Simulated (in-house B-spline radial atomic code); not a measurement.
# Lv³²⁺: excited configurations

Aim: the energies of several excited configurations of Lv³²⁺ above a reference configuration, each from its own self-consistent run.

Program: in-house B-spline radial atomic code version 1. Level of theory: Dirac-Hartree-Fock, average of configuration, Fermi nucleus, basis-set limit. These are calculated values, not measurements, unless marked.

## 1. The atom as given

* element: livermorium (Z = 116)
* charge: +32
* electrons: 84
* configuration: [Xe] 4f14 5d10 5f4 6s2
* Hamiltonian: Dirac-Coulomb
* nucleus: Fermi, rms radius 6.123 fm

The outer shells:

[Xe] 4f14 5d10 5f4 6s2
```
[Xe] core
4f [↑↓][↑↓][↑↓][↑↓][↑↓][↑↓][↑↓]
5d [↑↓][↑↓][↑↓][↑↓][↑↓]
5f [↑ ][↑ ][↑ ][↑ ][  ][  ][  ]
6s [↑↓]
```

The boxes draw the filling by Hund's rule, which heavy ions in jj coupling don't follow; these runs average over all states of the configuration.

The configuration is taken from the isoelectronic series, and need not be the lowest at this charge.

Settings of the run:

```ini
Z = 116
electrons = 84.0
configuration = [Xe] 4f14 5d10 5f4 6s2
hamiltonian = dirac
method = hf
spin_polarised = False
nucleus = fermi
rms_radius = 6.122588435307758
mass_number = 293
atomic_mass = 293.204583
speed_of_light = 137.035999084
```

This reference run was done before. Its total energy is -51767.000799 hartree, and its levels are (the highest eight at most):

```csv
orbital,occupation,energy (eV),<r> (bohr)
5s1/2,2,-1849.68,0.4158
5p1/2,2,-1722.86,0.4200
5p3/2,4,-1424.38,0.4934
5d3/2,4,-1231.36,0.5069
5d5/2,6,-1186.99,0.5263
5f5/2,1.71429,-961.78,0.5490
5f7/2,2.28571,-950.64,0.5577
6s1/2,2,-945.56,0.7314
```

## 2. [Xe] 4f14 5d10 5f3 6s2 7p1

Settings: those of step 1 with these lines changed.

```diff
@@ -2,3 +2,3 @@
 electrons = 84.0
-configuration = [Xe] 4f14 5d10 5f4 6s2
+configuration = [Xe] 4f14 5d10 5f3 6s2 7p1
 hamiltonian = dirac
```

The program writes no log. Results of the run, from its result record (rounded, main fields):

```text
status: converged
scf [iteration, energy, orbital gradient]:
  - [1, -51641.9136799, 5.24]
  - [2, -51740.62481, 1.42]
  - [3, -51750.2383335, 0.462]
  - [4, -51751.2535865, 0.151]
  - [5, -51751.3599401, 0.0541]
  - [6, -51751.375002, 0.00304]
  - [7, -51751.3750247, 8.69e-05]
  - [8, -51751.3750247, 1.52e-06]
  - [9, -51751.3750247, 1.05e-07]
energy [hartree]: {"total": -51751.3750247, "kinetic": 77301.8027639, "nuclear": -143517.749065, "coulomb": 15145.8443169, "exact_exchange": -681.273040657}
breit [hartree]: {"gaunt": 102.0763, "retardation": -10.16047, "frequency_dependence": -2.973411}
qed [hartree]: {"uehling": -40.74596, "wichmann_kroll": 2.616329}
recoil [hartree]: 0.04414552
orbitals [hartree, bohr; first row names the columns]:
  - ["name", "occ", "eps", "<r>"]
  - ["1s1/2", 2.0, -7830.4179, 0.0091518]
  - ["2s1/2", 2.0, -1656.9678, 0.037476]
  - ["2p1/2", 2.0, -1618.5024, 0.028699]
  - ["2p3/2", 4.0, -1128.8765, 0.042826]
  - ["3s1/2", 2.0, -477.80914, 0.099963]
  - ["3p1/2", 2.0, -458.41245, 0.092008]
  - ["3p3/2", 4.0, -338.37268, 0.11705]
  - ["3d3/2", 4.0, -307.63447, 0.099667]
  - ["3d5/2", 6.0, -288.22877, 0.10631]
  - ["4s1/2", 2.0, -165.39643, 0.21416]
  - ["4p1/2", 2.0, -155.66158, 0.20925]
  - ["4p3/2", 4.0, -120.46645, 0.25309]
  - ["4d3/2", 4.0, -105.26424, 0.24385]
  - ["4d5/2", 6.0, -99.765973, 0.25517]
  - ["5s1/2", 2.0, -68.721752, 0.41504]
  - ["5p1/2", 2.0, -64.051431, 0.41909]
  - ["5p3/2", 4.0, -53.014334, 0.4918]
  - ["4f5/2", 6.0, -79.955911, 0.23401]
  - ["4f7/2", 8.0, -78.328031, 0.23923]
  - ["5d3/2", 4.0, -45.886468, 0.50484]
  - ["5d5/2", 6.0, -44.239537, 0.52399]
  - ["5f5/2", 1.2857, -35.978634, 0.54522]
  - ["5f7/2", 1.7143, -35.56258, 0.55374]
  - ["6s1/2", 2.0, -35.21839, 0.72677]
  - ["7p1/2", 0.33333, -20.774464, 1.1837]
  - ["7p3/2", 0.66667, -18.767962, 1.3112]
sum_r [bohr^k]: {"-1": 1238.523, "1": 23.06536, "2": 11.22525}
energy_minus_base [hartree]: 15.6257745
```

It took 1.1 s on 1 thread, shared host.

energy_minus_base is the energy less that of the reference run.

## 3. Configuration [Xe] 4f13 5d10 5f4 6s2 6p1

Settings: those of step 2 with these lines changed.

```diff
@@ -2,3 +2,3 @@
 electrons = 84.0
-configuration = [Xe] 4f14 5d10 5f3 6s2 7p1
+configuration = [Xe] 4f13 5d10 5f4 6s2 6p1
 hamiltonian = dirac
```

From the record:

```text
status: converged
scf [iteration, energy, orbital gradient]:
  - [1, -51603.9524155, 5.36]
  - [2, -51707.7192195, 1.48]
  - [3, -51718.3633104, 0.48]
  - [4, -51719.4879189, 0.16]
  - [5, -51719.6048783, 0.0522]
  - [6, -51719.6216044, 0.00285]
  - [7, -51719.621623, 8.63e-05]
  - [8, -51719.621623, 1.81e-06]
  - [9, -51719.621623, 1.83e-07]
energy [hartree]: {"total": -51719.6216231, "kinetic": 77280.1082083, "nuclear": -143409.894848, "coulomb": 15087.0218937, "exact_exchange": -676.856877283}
breit [hartree]: {"gaunt": 102.072, "retardation": -10.1634, "frequency_dependence": -2.976524}
qed [hartree]: {"uehling": -40.75176, "wichmann_kroll": 2.616728}
recoil [hartree]: 0.04413977
orbitals [hartree, bohr; first row names the columns]:
  - ["name", "occ", "eps", "<r>"]
  - ["1s1/2", 2.0, -7831.4004, 0.0091518]
  - ["2s1/2", 2.0, -1658.055, 0.037478]
  - ["2p1/2", 2.0, -1619.5648, 0.0287]
  - ["2p3/2", 4.0, -1129.9822, 0.042828]
  - ["3s1/2", 2.0, -478.98095, 0.099955]
  - ["3p1/2", 2.0, -459.57946, 0.092001]
  - ["3p3/2", 4.0, -339.5158, 0.11701]
  - ["3d3/2", 4.0, -308.77993, 0.099639]
  - ["3d5/2", 6.0, -289.37239, 0.10628]
  - ["4s1/2", 2.0, -166.22476, 0.2138]
  - ["4p1/2", 2.0, -156.49631, 0.20886]
  - ["4p3/2", 4.0, -121.11636, 0.25241]
  - ["4d3/2", 4.0, -105.92034, 0.24305]
  - ["4d5/2", 6.0, -100.37961, 0.25427]
  - ["5s1/2", 2.0, -68.897219, 0.41334]
  - ["5p1/2", 2.0, -64.227075, 0.4172]
  - ["5p3/2", 4.0, -53.063535, 0.48974]
  - ["4f5/2", 5.5714, -80.758945, 0.23271]
  - ["4f7/2", 7.4286, -79.113849, 0.23785]
  - ["5d3/2", 4.0, -45.935698, 0.50242]
  - ["5d5/2", 6.0, -44.264059, 0.52146]
  - ["5f5/2", 1.7143, -35.953642, 0.54189]
  - ["5f7/2", 2.2857, -35.527298, 0.55043]
  - ["6s1/2", 2.0, -35.17846, 0.72664]
  - ["6p1/2", 0.33333, -33.205518, 0.74369]
  - ["6p3/2", 0.66667, -29.012508, 0.84908]
sum_r [bohr^k]: {"-1": 1237.593, "1": 22.83922, "2": 10.3767}
energy_minus_base [hartree]: 47.3791762
```

Run time: 1.1 s. Hardware: 1 thread, shared host.

## 4. Configuration [Xe] 4f14 5d10 5f3 6s2 10g1

Settings: those of step 3 with these lines changed.

```diff
@@ -2,3 +2,3 @@
 electrons = 84.0
-configuration = [Xe] 4f13 5d10 5f4 6s2 6p1
+configuration = [Xe] 4f14 5d10 5f3 6s2 10g1
 hamiltonian = dirac
```

From the record:

```text
status: converged
scf [iteration, energy, orbital gradient]:
  - [1, -51627.7379442, 5.25]
  - [2, -51727.4405623, 1.38]
  - [3, -51736.7748855, 0.453]
  - [4, -51737.7739665, 0.15]
  - [5, -51737.8807542, 0.0543]
  - [6, -51737.8954327, 0.00293]
  - [7, -51737.8954529, 9.02e-05]
  - [8, -51737.8954529, 1.54e-06]
  - [9, -51737.8954529, 9e-08]
energy [hartree]: {"total": -51737.8954529, "kinetic": 77285.186632, "nuclear": -143440.816077, "coulomb": 15098.7826604, "exact_exchange": -681.048668407}
breit [hartree]: {"gaunt": 102.0522, "retardation": -10.15694, "frequency_dependence": -2.972154}
qed [hartree]: {"uehling": -40.74501, "wichmann_kroll": 2.616242}
recoil [hartree]: 0.044138
orbitals [hartree, bohr; first row names the columns]:
  - ["name", "occ", "eps", "<r>"]
  - ["1s1/2", 2.0, -7831.0683, 0.0091517]
  - ["2s1/2", 2.0, -1657.5871, 0.037476]
  - ["2p1/2", 2.0, -1619.1272, 0.028699]
  - ["2p3/2", 4.0, -1129.4907, 0.042825]
  - ["3s1/2", 2.0, -478.39951, 0.099961]
  - ["3p1/2", 2.0, -459.0045, 0.092006]
  - ["3p3/2", 4.0, -338.95774, 0.11704]
  - ["3d3/2", 4.0, -308.22578, 0.099663]
  - ["3d5/2", 6.0, -288.81808, 0.10631]
  - ["4s1/2", 2.0, -165.96095, 0.21415]
  - ["4p1/2", 2.0, -156.22651, 0.20924]
  - ["4p3/2", 4.0, -121.02489, 0.25307]
  - ["4d3/2", 4.0, -105.82669, 0.24382]
  - ["4d5/2", 6.0, -100.32682, 0.25513]
  - ["5s1/2", 2.0, -69.25628, 0.41496]
  - ["5p1/2", 2.0, -64.585253, 0.41899]
  - ["5p3/2", 4.0, -53.538249, 0.4916]
  - ["4f5/2", 6.0, -80.520444, 0.23396]
  - ["4f7/2", 8.0, -78.891844, 0.23918]
  - ["5d3/2", 4.0, -46.411267, 0.5045]
  - ["5d5/2", 6.0, -44.761892, 0.52361]
  - ["5f5/2", 1.2857, -36.498846, 0.54458]
  - ["5f7/2", 1.7143, -36.08173, 0.55307]
  - ["6s1/2", 2.0, -35.696876, 0.72608]
  - ["10g7/2", 0.44444, -5.9596437, 3.8442]
  - ["10g9/2", 0.55556, -5.9524759, 3.8493]
sum_r [bohr^k]: {"-1": 1237.86, "1": 25.63437, "2": 26.11993}
energy_minus_base [hartree]: 29.1053463
```

Wall time 3.7 s (1 thread, shared host).

## 5. Run with [Xe] 4f13 5d10 5f4 6s2 7d1

Settings: those of step 4 with these lines changed.

```diff
@@ -2,3 +2,3 @@
 electrons = 84.0
-configuration = [Xe] 4f14 5d10 5f3 6s2 10g1
+configuration = [Xe] 4f13 5d10 5f4 6s2 7d1
 hamiltonian = dirac
```

From the record:

```text
status: converged
scf [iteration, energy, orbital gradient]:
  - [1, -51589.767388, 5.38]
  - [2, -51694.267005, 1.41]
  - [3, -51704.9246259, 0.457]
  - [4, -51706.0537719, 0.149]
  - [5, -51706.1710681, 0.0524]
  - [6, -51706.1879383, 0.00289]
  - [7, -51706.1879564, 8.71e-05]
  - [8, -51706.1879564, 1.77e-06]
  - [9, -51706.1879564, 1.66e-07]
energy [hartree]: {"total": -51706.1879564, "kinetic": 77260.5600548, "nuclear": -143338.567554, "coulomb": 15048.0585027, "exact_exchange": -676.238960149}
breit [hartree]: {"gaunt": 102.0336, "retardation": -10.15823, "frequency_dependence": -2.974078}
qed [hartree]: {"uehling": -40.74967, "wichmann_kroll": 2.61654}
recoil [hartree]: 0.04415861
orbitals [hartree, bohr; first row names the columns]:
  - ["name", "occ", "eps", "<r>"]
  - ["1s1/2", 2.0, -7831.9876, 0.0091518]
  - ["2s1/2", 2.0, -1658.5836, 0.037477]
  - ["2p1/2", 2.0, -1620.1019, 0.0287]
  - ["2p3/2", 4.0, -1130.5028, 0.042827]
  - ["3s1/2", 2.0, -479.4766, 0.099953]
  - ["3p1/2", 2.0, -460.07511, 0.092]
  - ["3p3/2", 4.0, -340.00637, 0.11701]
  - ["3d3/2", 4.0, -309.27746, 0.099635]
  - ["3d5/2", 6.0, -289.86837, 0.10627]
  - ["4s1/2", 2.0, -166.69596, 0.21378]
  - ["4p1/2", 2.0, -156.96697, 0.20885]
  - ["4p3/2", 4.0, -121.57903, 0.25239]
  - ["4d3/2", 4.0, -106.39091, 0.24301]
  - ["4d5/2", 6.0, -100.84841, 0.25422]
  - ["5s1/2", 2.0, -69.32244, 0.41321]
  - ["5p1/2", 2.0, -64.649894, 0.41704]
  - ["5p3/2", 4.0, -53.468968, 0.48926]
  - ["4f5/2", 5.5714, -81.231178, 0.23265]
  - ["4f7/2", 7.4286, -79.585457, 0.23779]
  - ["5d3/2", 4.0, -46.344592, 0.50155]
  - ["5d5/2", 6.0, -44.670651, 0.52058]
  - ["5f5/2", 1.7143, -36.353057, 0.54048]
  - ["5f7/2", 2.2857, -35.926626, 0.54899]
  - ["6s1/2", 2.0, -35.430201, 0.72388]
  - ["7d3/2", 0.4, -17.169322, 1.3764]
  - ["7d5/2", 0.6, -16.829104, 1.4053]
sum_r [bohr^k]: {"-1": 1236.978, "1": 23.39504, "2": 11.77131}
energy_minus_base [hartree]: 60.8128428
```

It took 1.2 s on 1 thread, shared host.

Radial density 4πr²n(r) and radial functions P(r) = rR(r):

```csv
r (bohr),4πr²n,4f7/2,5f7/2,7d5/2
0.00123,112.3,0.0000,0.0000,0.0000
0.00190,155.7,0.0000,0.0000,0.0002
0.00294,197.5,0.0000,0.0000,0.0005
0.00455,220.7,0.0001,0.0000,0.0018
0.00705,210.6,0.0004,0.0002,0.0058
0.0109,183.5,0.0017,0.0011,0.0175
0.0169,193.2,0.0082,0.0050,0.0493
0.0261,234.8,0.0353,0.0215,0.1211
0.0404,212.9,0.1358,0.0822,0.2424
0.0625,212.9,0.4373,0.2604,0.3326
0.0967,230.6,1.0959,0.6243,0.1598
0.150,165.1,1.9400,0.9586,-0.3159
0.232,171.7,2.1131,0.5225,-0.2901
0.358,77.52,1.1982,-0.8635,0.5003
0.554,55.67,0.2714,-1.5513,0.0210
0.858,9.491,0.0168,-0.7098,-0.6754
1.33,1.115,0.0002,-0.0724,0.9696
2.05,0.2572,0.0000,-0.0008,0.5245
3.18,0.0001835,0.0000,0.0000,0.0146
4.92,8.607e-11,0.0000,0.0000,0.0000
```

On the record's full grid the radial density has clear maxima near r = 0.0046, 0.026, 0.078, 0.19 bohr.

X-ray form factor of the spherical density:

```csv
sinθ/λ (1/Å),f (electrons)
0,84.000
0.1,83.148
0.2,80.761
0.3,77.243
0.4,73.023
0.6,63.670
0.8,54.431
1,46.579
1.4,35.900
1.8,29.008
2.5,20.512
4,12.622
6,8.112
```

## 6. [Xe] 4f14 5d9 5f4 6s2 9f1

Settings: those of step 5 with these lines changed.

```diff
@@ -2,3 +2,3 @@
 electrons = 84.0
-configuration = [Xe] 4f13 5d10 5f4 6s2 7d1
+configuration = [Xe] 4f14 5d9 5f4 6s2 9f1
 hamiltonian = dirac
```

From the record:

```text
status: converged
scf [iteration, energy, orbital gradient]:
  - [1, -51621.0176482, 5.25]
  - [2, -51720.7988632, 1.56]
  - [3, -51729.969286, 0.502]
  - [4, -51730.9526861, 0.159]
  - [5, -51731.0588203, 0.0578]
  - [6, -51731.0731371, 0.00277]
  - [7, -51731.0731516, 5.22e-05]
  - [8, -51731.0731516, 1.15e-06]
energy [hartree]: {"total": -51731.0731516, "kinetic": 77276.7062395, "nuclear": -143427.626461, "coulomb": 15099.0702024, "exact_exchange": -679.223133001}
breit [hartree]: {"gaunt": 102.0141, "retardation": -10.15131, "frequency_dependence": -2.971579}
qed [hartree]: {"uehling": -40.74583, "wichmann_kroll": 2.616294}
recoil [hartree]: 0.04413263
orbitals [hartree, bohr; first row names the columns]:
  - ["name", "occ", "eps", "<r>"]
  - ["1s1/2", 2.0, -7831.1877, 0.0091517]
  - ["2s1/2", 2.0, -1657.6709, 0.037475]
  - ["2p1/2", 2.0, -1619.2239, 0.028698]
  - ["2p3/2", 4.0, -1129.5608, 0.042823]
  - ["3s1/2", 2.0, -478.38303, 0.099956]
  - ["3p1/2", 2.0, -458.99703, 0.092001]
  - ["3p3/2", 4.0, -338.93525, 0.11704]
  - ["3d3/2", 4.0, -308.21444, 0.099661]
  - ["3d5/2", 6.0, -288.80084, 0.10631]
  - ["4s1/2", 2.0, -165.92411, 0.21416]
  - ["4p1/2", 2.0, -156.18761, 0.20926]
  - ["4p3/2", 4.0, -120.99179, 0.25307]
  - ["4d3/2", 4.0, -105.78535, 0.24411]
  - ["4d5/2", 6.0, -100.28565, 0.25546]
  - ["5s1/2", 2.0, -69.180173, 0.41476]
  - ["5p1/2", 2.0, -64.494262, 0.41876]
  - ["5p3/2", 4.0, -53.431842, 0.49145]
  - ["4f5/2", 6.0, -80.490721, 0.23394]
  - ["4f7/2", 8.0, -78.86237, 0.23916]
  - ["5d3/2", 3.6, -46.379904, 0.50401]
  - ["5d5/2", 5.4, -44.731118, 0.52303]
  - ["5f5/2", 1.7143, -36.402674, 0.54438]
  - ["5f7/2", 2.2857, -35.984686, 0.55283]
  - ["6s1/2", 2.0, -35.616335, 0.72598]
  - ["9f5/2", 0.42857, -8.3082429, 2.8113]
  - ["9f7/2", 0.57143, -8.2674907, 2.8259]
sum_r [bohr^k]: {"-1": 1237.746, "1": 24.63582, "2": 18.37509}
energy_minus_base [hartree]: 35.9276476
```

Wall time 2.1 s (1 thread, shared host).

## 7. All configurations in order

| net move | configuration | energy above the reference (eV) | largest <r> (bohr) |
| --- | --- | --- | --- |
| 5f → 7p | [Xe] 4f14 5d10 5f3 6s2 7p1 | 425.20 | 1.31 |
| 5f → 10g | [Xe] 4f14 5d10 5f3 6s2 10g1 | 792.00 | 3.85 |
| 5d → 9f | [Xe] 4f14 5d9 5f4 6s2 9f1 | 977.64 | 2.83 |
| 4f → 6p | [Xe] 4f13 5d10 5f4 6s2 6p1 | 1289.25 | 0.849 |
| 4f → 7d | [Xe] 4f13 5d10 5f4 6s2 7d1 | 1654.80 | 1.41 |

Quantum defects of the promoted electron, δ = n − ζ/√(−2ε) with ζ = 33 and ε its orbital energy in hartree:

| promotion | δ |
| --- | --- |
| 5f → 7p | 1.707 |
| 5f → 10g | 0.438 |
| 5d → 9f | 0.893 |
| 4f → 7d | 1.335 |

The lowest of them is 5f → 7p at 425.20 eV and the highest 4f → 7d at 1654.80 eV. Koopmans' estimate of the ionisation threshold is 945.56 eV; 3 configurations exceed it by over 2 % and could autoionise. Two partly filled shells share a symmetry and can mix in the average, which may lower the energy, for: 5d → 9f; 4f → 6p; 4f → 7d. These are averages over configurations, without correlation, not spectroscopic levels.
